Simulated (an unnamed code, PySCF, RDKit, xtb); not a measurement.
# Which structure has the formula CH2AlCuGe?, part 2 of 2

Only the formula CH2AlCuGe is given. Aim: find the structure of lowest free energy at 298.15 K, then its properties.

xtb, the unnamed code and PySCF; isolated molecules. The steps go on from the part before.

## Step 12: c722a at CCSD(T)/def2-SVP

Contents of input.yaml:

```yaml
crystal:
  periodic: [false, false, false]
  atoms:
    - {symbol: C, position_ang: [-2.115699, 2.248162, 1.279835]}
    - {symbol: Al, position_ang: [-0.447159, 1.929616, 0.511959]}
    - {symbol: Cu, position_ang: [0.897307, 1.898793, 2.480102]}
    - {symbol: Ge, position_ang: [-1.471475, 2.303946, 3.030999]}
    - {symbol: H, position_ang: [-3.166378, 2.382361, 1.002971]}
    - {symbol: H, position_ang: [0.213129, 1.706204, -0.907006]}
basis:
  gaussian:
    orbitals: def2-SVP
correlation:
  method: ccsd_t
  frozen_orbitals: {Ge: 9, Cu: 5, Al: 5, C: 1, H: 0}
```

On the command line:

```console
$ dft run input.yaml --threads 2 --pin off --max-ram 4350MiB --events-out events.jsonl --progress --plain --runs-dir runs
```

What it wrote, shortened:

```text
Warning: RAYON_NUM_THREADS=2 ignored (pool sized by the plan → 2); use --threads N
Functional definition: HF
  name "HF"
[...]
1070 factors; integrals over basis functions are off by at most 1.1e-3 eV
[...]
mean field -108698.32383942 eV, -3994.5897227287 hartree, gradient 1.4e-6 eV, S^2 0.000000; 2 other end points of the search recorded, 0 dependent functions left out; unrestricted orbitals would lower it
[...]
20 core orbitals not correlated, not the lowest: weight in the atoms' cores, before any rotation towards them, 1.000 or more for the frozen orbitals, at most 0.000 for the correlated occupied ones
reference -108698.32383942 eV, -3994.5897227287 hartree; 21, 21 occupied and 64, 64 virtual orbitals, 1070 factors
second order -22.37374024 eV of doubles, -0.00000000 eV of singles
cycle   1  -20.01212597 eV  change     2.4e0 eV  update   2.2e-1
[...]
cycle  14  -21.41144916 eV  change    3.1e-5 eV  update   4.2e-5
perturbative correction -1.15463233 eV, -0.0424319555 hartree
Total energy: -108720.88992092 eV, -3995.4190109277 hartree
```

Wall time 7.2 s (2 threads of Arm Neoverse V2, shared host).

For c273a, c722a, c332ar the log finds that unrestricted Hartree-Fock orbitals lie lower, a sign to watch the closed-shell reference there.

## Step 13: Putting it together

Energies in kcal/mol from c722a; G adds the thermal terms to the CCSD(T)/def2-SVP + MP2/def2-TZVPP - MP2/def2-SVP energy. The columns left of the relaxed level are at the tight-binding geometries, except for labels with r, relaxed at the screening level.

| label | SMILES | spin | r2SCAN-D4/def2-SVP | B3LYP-D3(BJ)/def2-SVP | HF/def2-SVP | MP2/def2-SVP | CCSD(T)/def2-SVP + MP2/def2-TZVPP - MP2/def2-SVP | G | share at equilibrium | T1 |
| --- | --- | --- | --- | --- | --- | --- | --- | --- | --- | --- |
| c722a | [CH]1[AlH][Cu][Ge]1 ‡ | singlet | 0.0 | 0.0 | 0.0 | 0.0 | 0.0 | 0.0 | 98.2 % | 0.022 |
| c273a | [CH2]1[Al][Cu][Ge]1 ‡ | singlet | 2.7 | -1.2 | 0.2 | 7.0 | 1.3 | 2.4 | 1.8 % | 0.026 |
| c332ar | [H]1[AlH]2[C]3[Ge][Cu]132 ‡ | singlet | 7.0 | 11.9 | 5.7 | 0.0 | 9.7 | 7.5 | < 0.1 % | 0.023 |

‡ marks the bonded skeleton alone, with all bonds drawn single: no Lewis structure was assigned that passes a check against the bond lengths.

Lowest found: c722a, `[CH]1[AlH][Cu][Ge]1` ‡, a singlet of point group Cs. Bond lengths: C1–Al2 1.864 Å, Al2–Cu3 2.384 Å, C1–Ge4 1.867 Å, Cu3–Ge4 2.466 Å, C1–H5 1.095 Å, Al2–H6 1.581 Å. Angles: C1–Al2–Cu3 99.6°, Al2–C1–Ge4 94.7°, Al2–Cu3–Ge4 68.9°, C1–Ge4–Cu3 96.7°, C1–Al2–H6 140.1°, Cu3–Al2–H6 120.2°, Al2–C1–H5 140.9°, Ge4–C1–H5 124.4°.

```xyz
6

C    -2.1157    2.2482    1.2798
Al   -0.4472    1.9296    0.5120
Cu    0.8973    1.8988    2.4801
Ge   -1.4715    2.3039    3.0310
H    -3.1664    2.3824    1.0030
H     0.2131    1.7062   -0.9070
```

‡ marks the bonded skeleton alone, with all bonds drawn single: no Lewis structure was assigned that passes a check against the bond lengths.

## Step 14: Density, orbitals and dipole (PBE0/def2-TZVPD)

input.yaml: that of step 12 with these lines changed.

```diff
@@ -11,5 +11,5 @@
   gaussian:
-    orbitals: def2-SVP
-correlation:
-  method: ccsd_t
-  frozen_orbitals: {Ge: 9, Cu: 5, Al: 5, C: 1, H: 0}
+    orbitals: def2-TZVPD
+hamiltonian:
+  xc: {name: PBE0}
+output: {forces: true, orbitals: {seedname: orbitals}}
```

On the command line:

```console
$ dft run input.yaml --threads 2 --pin off --max-ram 4350MiB --events-out events.jsonl --progress --plain --runs-dir runs
```

What it wrote, shortened:

```text
Warning: RAYON_NUM_THREADS=2 ignored (pool sized by the plan → 2); use --threads N
Functional definition: PBE0
  name "PBE0"
[...]
1544 factors; their error is unknown
[...]
mean field -108807.27305249 eV, -3998.5935324605 hartree, gradient 4.5e-5 eV, S^2 0.000000; 0 other end points of the search recorded, 0 dependent functions left out
[...]
reference -108807.27309125 eV, -3998.5935338849 hartree; 41, 41 occupied and 159, 159 virtual orbitals, 1544 factors
[...]
Atom 1 at    -0.447159     1.929616     0.511959 Å, force    -0.298183     0.056144     0.128257 eV/Å
Atom 2 at     0.897307     1.898793     2.480102 Å, force     0.147068    -0.004507     0.202287 eV/Å
Atom 3 at    -1.471475     2.303946     3.030999 Å, force     0.038272    -0.049716    -0.503363 eV/Å
Atom 4 at    -3.166378     2.382361     1.002971 Å, force     0.312987    -0.039033     0.093290 eV/Å
Atom 5 at     0.213129     1.706204    -0.907006 Å, force     0.003762    -0.001451    -0.010121 eV/Å
Dipole moment:     0.398274    -0.042359     0.202434 e Å
```

It took 8.7 s on 2 threads of Arm Neoverse V2, shared host; peak memory 0.7 GiB.

## Step 15: Frequencies after a tight-binding relaxation (GFN2-xTB)

Contents of start.xyz:

```xyz
6
c722a
C     -2.115699     2.248162     1.279835
Al    -0.447159     1.929616     0.511959
Cu     0.897307     1.898793     2.480102
Ge    -1.471475     2.303946     3.030999
H     -3.166378     2.382361     1.002971
H      0.213129     1.706204    -0.907006
```

On the command line:

```console
$ xtb start.xyz --gfn 2 --ohess tight
```

What it wrote, shortened:

```text
[...]
         ::                     SUMMARY                     ::
         :::::::::::::::::::::::::::::::::::::::::::::::::::::
         :: total energy              -9.957983740916 Eh    ::
         :: gradient norm              0.000206347378 Eh/a0 ::
         :: HOMO-LUMO gap              1.695329440911 eV    ::
         ::.................................................::
         :: SCC energy               -10.018548321315 Eh    ::
         :: -> isotropic ES            0.027398193669 Eh    ::
         :: -> anisotropic ES          0.005715694434 Eh    ::
         :: -> anisotropic XC         -0.008058443862 Eh    ::
         :: -> dispersion             -0.004419332669 Eh    ::
         :: repulsion energy           0.060564580400 Eh    ::
         :: add. restraining           0.000000000000 Eh    ::
         :: total charge              -0.000000000000 e     ::
         :::::::::::::::::::::::::::::::::::::::::::::::::::::
[...]
          | TOTAL ENERGY               -9.957983740799 Eh   |
          | TOTAL ENTHALPY             -9.930928005927 Eh   |
          | TOTAL FREE ENERGY          -9.968490699516 Eh   |
          | GRADIENT NORM               0.000205745564 Eh/α |
[...]
```

## Step 16: Electronic excitations (TD-PBE0/def2-SVPD)

An in-house driver calls PySCF's response routines at TD-PBE0/def2-SVPD; it has no typed input.

What it wrote:

```text
coarse grid: 31336 points
cycle   1  E = -3996.9282937983  dE =  2.862e-01  |g| = 2.708e+00  |ddm| = 4.333e+00
cycle   2  E = -3989.7017824344  dE =  7.227e+00  |g| = 4.285e+00  |ddm| = 9.699e+00
cycle   3  E = -3996.4512822675  dE = -6.749e+00  |g| = 2.228e+00  |ddm| = 9.348e+00
cycle   4  E = -3997.6708858199  dE = -1.220e+00  |g| = 8.130e-01  |ddm| = 1.515e+00
cycle   5  E = -3997.9208808001  dE = -2.500e-01  |g| = 4.194e-01  |ddm| = 1.789e+00
cycle   6  E = -3997.9567826621  dE = -3.590e-02  |g| = 2.181e-01  |ddm| = 7.949e-01
cycle   7  E = -3997.9712908273  dE = -1.451e-02  |g| = 4.912e-02  |ddm| = 3.613e-01
cycle   8  E = -3997.9718764151  dE = -5.856e-04  |g| = 1.265e-02  |ddm| = 9.595e-02
cycle   9  E = -3997.9719361936  dE = -5.978e-05  |g| = 3.773e-03  |ddm| = 2.730e-02
cycle  10  E = -3997.9719421517  dE = -5.958e-06  |g| = 5.809e-04  |ddm| = 8.615e-03
final grid: 59920 points
cycle  11  E = -3997.9718970874  dE = -7.437e-08  |g| = 7.621e-04  |ddm| = 3.126e-03
cycle  12  E = -3997.9718964961  dE =  5.912e-07  |g| = 1.533e-03  |ddm| = 4.299e-03
cycle  13  E = -3997.9718973392  dE = -8.431e-07  |g| = 3.223e-04  |ddm| = 2.838e-03
cycle  14  E = -3997.9718973575  dE = -1.829e-08  |g| = 8.630e-05  |ddm| = 4.517e-04
cycle  15  E = -3997.9718973587  dE = -1.232e-09  |g| = 2.174e-05  |ddm| = 1.510e-04
cycle  16  E = -3997.9718973588  dE = -5.730e-11  |g| = 2.068e-05  |ddm| = 4.743e-05
converged SCF energy = -3997.9718973588

Static polarisability (au): isotropic 114.298, principal 77.697 122.098 143.097

Singlet excitations
state   eV       nm        f      main configurations
  1   3.0050    412.6   0.06769   H->L 0.81, H->L+1 0.09
  2   3.0977    400.2   0.00543   H-1->L 0.92
  3   3.1378    395.1   0.00051   H->L+2 0.93
  4   3.2160    385.5   0.05941   H->L+1 0.86, H->L 0.09
  5   3.5570    348.6   0.01836   H->L+3 0.95
  6   3.7486    330.7   0.00000   H-1->L+1 0.95
  7   4.0043    309.6   0.01526   H-2->L 0.58, H-1->L+3 0.18, H-1->L+2 0.18
  8   4.3263    286.6   0.00204   H-1->L+2 0.43, H-2->L+1 0.31

Triplet excitations (Tamm-Dancoff, eV): 1.9663 2.5494 2.6850
```

The roots found:

| excited state | energy (eV) | strength |
| --- | --- | --- |
| 1 | 3.005 | 0.0677 |
| 2 | 3.098 | 0.0054 |
| 3 | 3.138 | 0.0005 |
| 4 | 3.216 | 0.0594 |
| 5 | 3.557 | 0.0184 |
| 6 | 3.749 | 0.0000 |
| 7 | 4.004 | 0.0153 |
| 8 | 4.326 | 0.0020 |

## Step 17: NMR shieldings (GIAO PBE0/pcSseg-1)

An in-house driver calls PySCF's response routines at GIAO PBE0/pcSseg-1; it has no typed input.

What it wrote:

```text
coarse grid: 31336 points
cycle   1  E = -3995.1228786595  dE =  2.147e+00  |g| = 5.649e+00  |ddm| = 3.305e+00
cycle   2  E = -3979.2387290761  dE =  1.588e+01  |g| = 1.065e+01  |ddm| = 8.551e+00
cycle   3  E = -3997.2780282541  dE = -1.804e+01  |g| = 2.276e+00  |ddm| = 7.967e+00
cycle   4  E = -3991.6698618039  dE =  5.608e+00  |g| = 3.166e+00  |ddm| = 5.356e+00
cycle   5  E = -3998.1437731414  dE = -6.474e+00  |g| = 1.926e-01  |ddm| = 5.036e+00
cycle   6  E = -3998.1532517747  dE = -9.479e-03  |g| = 1.532e-01  |ddm| = 7.099e-01
cycle   7  E = -3998.1612635033  dE = -8.012e-03  |g| = 5.077e-02  |ddm| = 2.461e-01
cycle   8  E = -3998.1617460471  dE = -4.825e-04  |g| = 3.806e-02  |ddm| = 9.883e-02
cycle   9  E = -3998.1621406943  dE = -3.946e-04  |g| = 7.124e-03  |ddm| = 4.783e-02
cycle  10  E = -3998.1621464592  dE = -5.765e-06  |g| = 2.761e-03  |ddm| = 7.112e-03
final grid: 59920 points
cycle  11  E = -3998.1621039901  dE =  4.514e-06  |g| = 4.615e-03  |ddm| = 7.503e-03
cycle  12  E = -3998.1620779219  dE =  2.607e-05  |g| = 1.043e-02  |ddm| = 1.482e-02
cycle  13  E = -3998.1621100054  dE = -3.208e-05  |g| = 2.776e-03  |ddm| = 1.005e-02
cycle  14  E = -3998.1621107619  dE = -7.566e-07  |g| = 4.635e-04  |ddm| = 1.386e-03
cycle  15  E = -3998.1621107951  dE = -3.320e-08  |g| = 8.328e-05  |ddm| = 3.841e-04
cycle  16  E = -3998.1621107972  dE = -2.091e-09  |g| = 3.091e-05  |ddm| = 1.530e-04
cycle  17  E = -3998.1621107976  dE = -3.929e-10  |g| = 5.778e-06  |ddm| = 5.875e-05
converged SCF energy = -3998.1621107976

GIAO shielding tensors (ppm)
atom      isotropic    diamagn.    paramagn.     s11        s22        s33       span
  0 C      -61.534     259.372    -320.906   -323.657    -85.311    224.366    548.023
  1 Al     374.616     798.900    -424.284    238.657    268.909    616.283    377.627
  2 Cu    1619.184    2405.439    -786.255   1315.472   1633.061   1909.021    593.549
  3 Ge     638.157    2757.465   -2119.308   -614.146    882.894   1645.722   2259.867
  4 H       17.949      29.849     -11.901      4.827     24.375     24.644     19.817
  5 H       26.026      28.493      -2.467     21.972     26.337     29.768      7.796
```

Isotropic shieldings (absolute, not shifts):

| atoms | shielding (ppm) |
| --- | --- |
| C1 | -61.5 |
| Al2 | 374.6 |
| Cu3 | 1619.2 |
| Ge4 | 638.2 |
| H5 | 17.95 |
| H6 | 26.03 |

## Step 18: The cation at the same geometry (PBE0/def2-TZVPD)

Contents of input.yaml:

```yaml
basis:
  gaussian:
    orbitals: def2-TZVPD
crystal:
  periodic: [false, false, false]
  atoms:
    - symbol: C
      position_ang: [-2.115699, 2.248162, 1.279835]
    - symbol: Al
      position_ang: [-0.447159, 1.929616, 0.511959]
    - symbol: Cu
      position_ang: [0.897307, 1.898793, 2.480102]
    - symbol: Ge
      position_ang: [-1.471475, 2.303946, 3.030999]
    - symbol: H
      position_ang: [-3.166378, 2.382361, 1.002971]
    - symbol: H
      position_ang: [0.213129, 1.706204, -0.907006]
total_charge: 1
magnetization:
  spin_polarized: true
  initial_magnetization: 1
hamiltonian:
  xc: {name: PBE0}
```

On the command line:

```console
$ dft run input.yaml --threads 2 --pin off --max-ram 4350MiB --events-out events.jsonl --progress --plain --runs-dir runs
```

What it wrote, shortened:

```text
Warning: RAYON_NUM_THREADS=2 ignored (pool sized by the plan → 2); use --threads N
[... 2 set-up lines as earlier in the session ...]
[...]
1544 factors; their error is unknown
[...]
mean field -108799.60558909 eV, -3998.3117583778 hartree, gradient 1.4e-5 eV, S^2 0.767128; 5 other end points of the search recorded, 0 dependent functions left out
reference -108799.60562810 eV, -3998.3117598113 hartree; 41, 40 occupied and 159, 160 virtual orbitals, 1544 factors
Total energy: -108799.60562810 eV, -3998.3117598113 hartree
```

It took 27 s on 2 threads of Arm Neoverse V2, shared host; peak memory 0.97 GiB.

Difference from the parent: 7.67 eV.

## Step 19: The anion at the same geometry (PBE0/def2-TZVPD)

Contents of input.yaml:

```yaml
crystal:
  periodic: [false, false, false]
  atoms:
    - {symbol: C, position_ang: [-2.115699, 2.248162, 1.279835]}
    - {symbol: Al, position_ang: [-0.447159, 1.929616, 0.511959]}
    - {symbol: Cu, position_ang: [0.897307, 1.898793, 2.480102]}
    - {symbol: Ge, position_ang: [-1.471475, 2.303946, 3.030999]}
    - {symbol: H, position_ang: [-3.166378, 2.382361, 1.002971]}
    - {symbol: H, position_ang: [0.213129, 1.706204, -0.907006]}
basis:
  gaussian:
    orbitals: def2-TZVPD
scf:
  lower_state_search: off
hamiltonian:
  xc: {name: PBE0}
total_charge: -1
magnetization:
  spin_polarized: true
  initial_magnetization: 1
```

On the command line:

```console
$ dft run input.yaml --threads 2 --pin off --max-ram 4350MiB --events-out events.jsonl --progress --plain --runs-dir runs
```

What it wrote, shortened:

```text
Warning: RAYON_NUM_THREADS=2 ignored (pool sized by the plan → 2); use --threads N
[... 2 set-up lines as earlier in the session ...]
[...]
1544 factors; their error is unknown
[...]
mean field -108807.86459543 eV, -3998.6152712627 hartree, gradient 6.3e-6 eV, S^2 0.768024; 0 other end points of the search recorded, 0 dependent functions left out
reference -108807.86463258 eV, -3998.6152726277 hartree; 42, 41 occupied and 158, 159 virtual orbitals, 1544 factors
Total energy: -108807.86463258 eV, -3998.6152726277 hartree
Checks for a lower state left out: stability, starts, cluster_reference, orbital_swaps, neighbouring_geometries, increment
```

Wall time 12 s (2 threads of Arm Neoverse V2, shared host); peak memory 0.79 GiB.

Parent less the species with the added electron: 0.59 eV.

## Step 20: The triplet at the same geometry (PBE0/def2-TZVPD)

input.yaml: that of step 19 with these lines changed.

```diff
@@ -10,11 +10,4 @@
 basis:
-  gaussian:
-    orbitals: def2-TZVPD
-scf:
-  lower_state_search: off
-hamiltonian:
-  xc: {name: PBE0}
-total_charge: -1
-magnetization:
-  spin_polarized: true
-  initial_magnetization: 1
+  gaussian: {orbitals: def2-TZVPD}
+hamiltonian: {xc: {name: PBE0}}
+magnetization: {spin_polarized: true, initial_magnetization: 2}
```

On the command line:

```console
$ dft run input.yaml --threads 2 --pin off --max-ram 4350MiB --events-out events.jsonl --progress --plain --runs-dir runs
```

What it wrote, shortened:

```text
Warning: RAYON_NUM_THREADS=2 ignored (pool sized by the plan → 2); use --threads N
[... 2 set-up lines as earlier in the session ...]
[...]
1544 factors; their error is unknown
[...]
mean field -108805.33536861 eV, -3998.5223238914 hartree, gradient 3.0e-5 eV, S^2 2.013239; 6 other end points of the search recorded, 0 dependent functions left out
reference -108805.33541113 eV, -3998.5223254539 hartree; 42, 40 occupied and 158, 160 virtual orbitals, 1544 factors
Total energy: -108805.33541113 eV, -3998.5223254539 hartree
```

Wall time 24 s (2 threads of Arm Neoverse V2, shared host); peak memory 0.92 GiB.

It lies 1.94 eV above the singlet.

## Step 21: What came out

This closing draws on all 2 parts.

```
                                                        quantity                                                                                value
                                          lowest structure found                                                   [CH]1[AlH][Cu][Ge]1 ‡, singlet, Cs
                                                   next finalist                             [CH2]1[Al][Cu][Ge]1 ‡, singlet, 2.4 kcal/mol higher in G
                       share at equilibrium, among the finalists                                                                               98.2 %
                                                          funnel  80 starts, 42 minima at GFN2-xTB, 17 screening runs, 1 rescued, 5 relaxed, 3 ranked
harmonic wavenumbers, lowest and highest (B3LYP-D3(BJ)/def2-SVP)                                                                    134 and 3184 cm⁻¹
                             rotational constants, same geometry                                                        0.1134, 0.06975, 0.04319 cm⁻¹
                                 dipole moment (PBE0/def2-TZVPD)                                                                               2.16 D
                                   HOMO energy (PBE0/def2-TZVPD)                                                                             -5.91 eV
                                   LUMO energy (PBE0/def2-TZVPD)                                                                             -2.06 eV
                                 HOMO–LUMO gap (PBE0/def2-TZVPD)                                                                              3.85 eV
                           lowest excitation (TD-PBE0/def2-SVPD)                                                                  3.00 eV (f = 0.068)
             lowest triplet excitation, same level, Tamm-Dancoff                                                                              1.97 eV
                                      vertical ionisation energy                                                                              7.67 eV
                                      vertical electron affinity                                                                              0.59 eV
                                   vertical triplet less singlet                                                                             +1.94 eV
```

`[CH]1[AlH][Cu][Ge]1` ‡ comes out lowest. The margin, 2.4 kcal/mol, is modest. r2SCAN-D4/def2-SVP, HF/def2-SVP and MP2/def2-SVP already put its bonding pattern lowest among the structures in one piece; B3LYP-D3(BJ)/def2-SVP favours the singlet [CH2]1[Al][Cu][Ge]1 ‡. A large T1 diagnostic among the finalists warns that one reference determinant may not suffice. It concerns: the winner; the finalist [CH2]1[Al][Cu][Ge]1 ‡ (singlet); the finalist [H]1[AlH]2[C]3[Ge][Cu]132 ‡ (singlet). 3 minima inside the window were never screened. Lowest found is not proven lowest: the search is finite, and each finalist counts with one conformer. Patterns outside the rules of the enumeration were met only by chance.

‡ marks the bonded skeleton alone, with all bonds drawn single: no Lewis structure was assigned that passes a check against the bond lengths.
